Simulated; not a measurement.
# CsHf3Cd: further runs on a relaxed guess, part 2 of 2

This session takes a relaxed cell of CsHf3Cd and sets out to see whether it has a gap, which orbitals make up the states near it and how charge is shared.

DFT PBE, scalar-relativistic, plane waves, PAW. Earlier steps stand in the parts before.

## 3. Changed: mp_grid.grid [8, 8, 8]

The input, input.yaml:

```yaml
crystal:
  lattice:
    - [7.5052276327, 0.0, 0.0]
    - [-3.7526138163, 6.4997177911, 0.0]
    - [0.0, 0.0, 5.8195516019]
  atoms:
    - { symbol: Cs, position: [0.0, 0.0, 0.0] }
    - { symbol: Cs, position: [0.0, 0.0, 0.5] }
    - { symbol: Hf, position: [0.2117857295, 0.423571459, 0.25] }
    - { symbol: Hf, position: [0.7882142705, 0.2117857295, 0.75] }
    - { symbol: Hf, position: [0.576428541, 0.7882142705, 0.25] }
    - { symbol: Hf, position: [0.7882142705, 0.576428541, 0.75] }
    - { symbol: Hf, position: [0.2117857295, 0.7882142705, 0.25] }
    - { symbol: Hf, position: [0.423571459, 0.2117857295, 0.75] }
    - { symbol: Cd, position: [0.3333333333, 0.6666666667, 0.75] }
    - { symbol: Cd, position: [0.6666666667, 0.3333333333, 0.25] }
basis:
  ecutwfc: 420
kpoints:
  mp_grid: { grid: [8, 8, 8] }
hamiltonian:
  xc: pbe
scf:
  occupations: { method: gaussian, width: 0.1 }
output:
  forces: true
  eigenvalues: true
  stress: true
```

Command:

```
$ dft run input.yaml --threads 1 --pin off --max-ram 2560MiB --backend cpu --events-out ev --progress --plain --runs-dir out
```

The program printed, shortened:

```text
Warning: RAYON_NUM_THREADS=1 ignored (pool sized by the plan → 1); use --threads N
[...]
Pseudopotentials: kind: paw
Pseudopotential: Cs, paw, valence charge 9, recommended cutoff 420 eV (normal), Cs.paw
Pseudopotential: Hf, paw, valence charge 26, recommended cutoff 420 eV (normal), Hf.paw
Pseudopotential: Cd, paw, valence charge 20, recommended cutoff 420 eV (normal), Cd.paw
Functional definition: PBE
[...]
Crystal: 10 atoms, lattice volume = 283.889 Å³
Basis set: ecut = 420 eV, 5551 PW (Γ), exchange–correlation on 108×108×80 points (8 copies of the dense FFT grid, shifted against one another)
Bands: 129, of which v1, the nominal top of the filled ones, is band 107 counted from 1 (106 counted from 0)
Symmetry: 24 space group operations
Space group: P63/mmc (ITA 194), of the structure as read, at distance tolerance 6.6e-5 Å
k-points: 50 of 512
[...]
SCF converged after 10 iterations
Free energy (F): -122164.082694 eV
[...]
E sigma→0 (E₀):  -122164.060812 eV
Entropy (-TS):   -0.043765 eV (-4.376 meV/atom)
Fermi energy:    13.680680 eV
[...]
--- Forces (eV/Å), atoms counted from 1 ---
  atom   1  Cs    -0.00000000     0.00000000     0.00000000
  atom   2  Cs    -0.00000000     0.00000000     0.00000000
  atom   3  Hf    -0.00000000    -0.00109904     0.00000000
  atom   4  Hf     0.00095180    -0.00054952     0.00000000
  atom   5  Hf     0.00095180     0.00054952     0.00000000
  atom   6  Hf     0.00000000     0.00109904     0.00000000
  atom   7  Hf    -0.00095180     0.00054952     0.00000000
  atom   8  Hf    -0.00095180    -0.00054952     0.00000000
[...]
--- Stress (GPa, compression-positive) ---
       -0.006781      -0.000000       0.000000
       -0.000000      -0.006781       0.000000
        0.000000       0.000000      -0.025193
  P = ⅓ Tr σ = -0.0129 GPa (-0.129 kbar)
--- Band table (eV; the first three rows and the last of 50) ---
[...]
```

Wall time 48 s (1 thread of Intel Xeon 6975P-C (Granite Rapids), shared host); peak memory 1.5 GiB.

| run | ending | energy change | pressure (GPa) | gap (eV) | force (eV/Å) | cycles | time |
| --- | --- | --- | --- | --- | --- | --- | --- |
| step 2 | converged | 0 | 0.0 | 0.00 | 0.00 | 10 | 2.8 min |
| variant | converged | -0.3 meV/atom | 0.0 | 0.00 | 0.00 | 10 | 48 s |

Changing the k-point mesh leaves the energy as it was (-0.3 meV/atom).

## 4. What came out

The summary covers parts 1 to 2.

| quantity | value |
| --- | --- |
| gap | none (metal) |
| states at the Fermi level | 5.34 per eV per cell |
| Bader charges | Cs -0.28, Hf +0.22, Cd -0.39 e |

**Reading.** It comes out metallic. Of the projected weight within 0.25 eV of the Fermi level, the largest part is Hf 5d (89 %). Bader charges go up to 0.4 e. Spin-orbit coupling is left out, which matters for the bands of Hf.
